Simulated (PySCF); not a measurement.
**AtSe₂⁻: relaxation and vibrations of the singlet**

The task is one start of a wider search on AtSe₂⁻: the singlet, built as bent. It is relaxed, tested by its Hessian and followed downhill if it is a saddle.

Computed with PySCF 2.14.0. Level: PBE0, basis At def2-SVPD with ECP60, Se def2-SVPD, scalar-relativistic core potentials, no spin–orbit coupling, density fitting.

### Step 1. The system as given

3 atoms, charge -1, spin multiplicity 1.

Bond lengths: At1–Se2 2.450 Å, At1–Se3 2.450 Å. Angles: Se2–At1–Se3 110.0°.

Z-matrix (Å, degrees; charge -1 multiplicity 1):
```
At
Se 1 2.4500
Se 1 2.4500 2 110.00
```

### Step 2. Relaxing the singlet from the bent start

The steps below are one call of a driver around PySCF. For each, scf.py gives the equivalent set-up of the SCF; relaxations use the driver's own optimiser. Before each start the driver seeks the lowest SCF state from one or more starting densities and follows internal instabilities, so scf.py alone need not reach the same state.

The program finds C2v symmetry in the start, which this walk keeps. The walk stops when the largest gradient is under 0.0003 Eh/bohr and the energy has settled too.

scf.py

```python
from pyscf import gto, scf, dft
mol = gto.M(atom='''
At     0.000000     0.000000    -0.607358
Se     2.006900    -0.000000     0.797942
Se    -2.006900     0.000000     0.797942''',
    basis={'At': 'def2-SVPD', 'Se': 'def2-SVPD'},
    ecp={'At': 'def2-SVPD'},
    charge=-1, spin=0)
mf = dft.RKS(mol, xc='PBE0')
mf.grids.atom_grid = (50, 194)
aux = {'At': 'def2-universal-JKFIT', 'Se': 'def2-universal-JKFIT'}
mf = mf.density_fit(auxbasis=aux)
mf.kernel()
```

The optimiser's trace:

```tsv
step	energy (Eh)	change (kJ/mol)	largest symmetric gradient (Eh/bohr)
0	-5064.506103	0.00	0.04940
1	-5064.518259	-31.92	0.01108
2	-5064.519756	-35.85	0.00419
3	-5064.520371	-37.46	0.00327
4	-5064.520490	-37.77	0.00258
5	-5064.520540	-37.91	0.00092
6	-5064.520547	-37.92	0.00010
7	-5064.520547	-37.92	0.00000
```

The walk took 24 s on 4 threads, shared host.

Positions (Å) and forces (eV/Å) along the way:

```
step 0
At   0.000   0.000  -0.607   0.000   0.000  -2.540
Se   2.007   0.000   0.798   2.111   0.000   1.270
Se  -2.007   0.000   0.798  -2.111   0.000   1.270
step 1
At   0.000   0.000  -0.662   0.000   0.000  -0.364
Se   2.092   0.000   0.825   0.570   0.000   0.182
Se  -2.092   0.000   0.825  -0.570   0.000   0.182
step 4
At   0.000   0.000  -0.589   0.000   0.000   0.133
Se   2.236   0.000   0.789  -0.056   0.000  -0.066
Se  -2.236   0.000   0.789   0.056   0.000  -0.066
step 7
At   0.000   0.000  -0.568   0.000   0.000   0.000
Se   2.246   0.000   0.778   0.000   0.000   0.000
Se  -2.246   0.000   0.778   0.000   0.000   0.000
```

End point (C2v, 7 steps, 37.9 kJ/mol gained): At–Se 2.619 Å (×2); Se–At–Se 118.1°.

### Step 3. Hessian and properties

The point is checked on the finer grid, and tightened if its gradient asks for it. The Hessian and the dipole derivatives come from central differences of analytic gradients, with steps of 0.01 bohr.

scf.py: that of step 2 with these lines changed.

```diff
@@ -3,3 +3,3 @@
-At     0.000000     0.000000    -0.607358
-Se     2.006900    -0.000000     0.797942
-Se    -2.006900     0.000000     0.797942''',
+At     0.000000     0.000000    -0.582211
+Se     2.246321    -0.000000     0.764555
+Se    -2.246321     0.000000     0.764555''',
@@ -10 +10 @@
-mf.grids.atom_grid = (50, 194)
+mf.grids.atom_grid = (75, 302)
```

The driver hands on the density of the step before, so the log starts near convergence.

Log of the central SCF (cycles and frontier levels):

```text
init E= -5064.52064669489
  HOMO = -0.0532778472550514  LUMO = 0.0317353240328355  gap/eV = 2.31333
cycle= 1 E= -5064.52064669339  delta_E= 1.5e-09  |g|= 6.66e-05  |ddm|= 0.000156
  HOMO = -0.0532797605840402  LUMO = 0.0317338398733306  gap/eV = 2.31334
cycle= 2 E= -5064.52064668397  delta_E= 9.43e-09  |g|= 0.000165  |ddm|= 0.000387
  HOMO = -0.0532790784712995  LUMO = 0.0317343060325731  gap/eV = 2.31333
cycle= 3 E= -5064.52064669521  delta_E= -1.12e-08  |g|= 5.43e-06  |ddm|= 0.000279
  HOMO = -0.0532787162782077  LUMO = 0.0317346007432722  gap/eV = 2.31333
cycle= 4 E= -5064.5206466952  delta_E= 5.46e-12  |g|= 6.91e-07  |ddm|= 7.13e-06
  HOMO = -0.0532787080605735  LUMO = 0.031734651039489  gap/eV = 2.31333
Extra cycle  E= -5064.5206466952  delta_E= -2.73e-12  |g|= 1.21e-06  |ddm|= 2.95e-06
converged SCF energy = -5064.5206466952
```

The whole step took 32 s.

Geometry: C2v; At–Se 2.619 Å (×2); Se–At–Se 118.1°.

Harmonic modes (main isotopes):

| symmetry | ω (cm⁻¹) | IR (km/mol) | μ (u) |
| --- | --- | --- | --- |
| a1 | 64 | 1.7 | 94.15 |
| a1 | 207 | 0.4 | 90.46 |
| b2 | 212 | 34.9 | 102.76 |

No imaginary mode, so this is a minimum.

Constants and moments:

| Quantity | Value |
| --- | --- |
| Dipole moment about the centre of mass | 4.12 D |
| Highest occupied level | -1.45 eV |
| Lowest empty level | 0.86 eV |
| Rotational constants | 0.1024, 0.0209, 0.01736 cm⁻¹ |
| Zero-point energy | 2.9 kJ/mol |
| Principal polarisabilities | 102.6, 114.4, 222.7 bohr³ |
| Principal traceless quadrupole moments about the centre of mass | -21.85, 9.69, 12.16 D Å |
| Entropy at 298.15 K and 1 bar | 338.2 J/(mol K) |
| Heat capacity Cp at 298.15 K | 56.8 J/(mol K) |
| Enthalpy at 298.15 K above 0 K | 14.90 kJ/mol |
| Rotational symmetry number | 2 |

Charges (e) and bond orders:

```
 atom  Mulliken  Löwdin  polar tensor  Mayer order to At1
  At1      0.37    0.17          0.37                   –
Se2,3     -0.68   -0.58         -0.69                1.01
```

Outer orbital energies (eV). occupied: -12.65, -5.87, -5.33, -4.72, -2.25, -2.20, -2.10, -1.45; empty: 0.86, 2.09, 3.36, 3.71.

Mulliken populations on At1 (outside its core potential): s 3.89, p 10.51, d 10.23.

### Step 4. What came out

| quantity | value |
| --- | --- |
| minimum | singlet, C2v |
| geometry | At–Se 2.619 Å (×2); Se–At–Se 118.1° |
| wavenumbers (cm⁻¹) | 64 (a1), 207 (a1), 212 (b2) |
| dipole moment (centre of mass) | 4.12 D |
| highest occupied, lowest empty level | -1.45, 0.86 eV |
| polar-tensor charge of At1 | +0.37 e |
| zero-point energy | 2.9 kJ/mol |
| entropy at 298.15 K | 338.2 J/(mol K) |

**Reading.** The molecule stays C2v, as typed, and the end point is a minimum. The strongest infrared band lies at 212 cm⁻¹ (b2, stretch). Other starts or spin states, not run here, may lie lower. Spin–orbit coupling, left out here, can matter for elements this heavy.

The search up to here took 58 s.
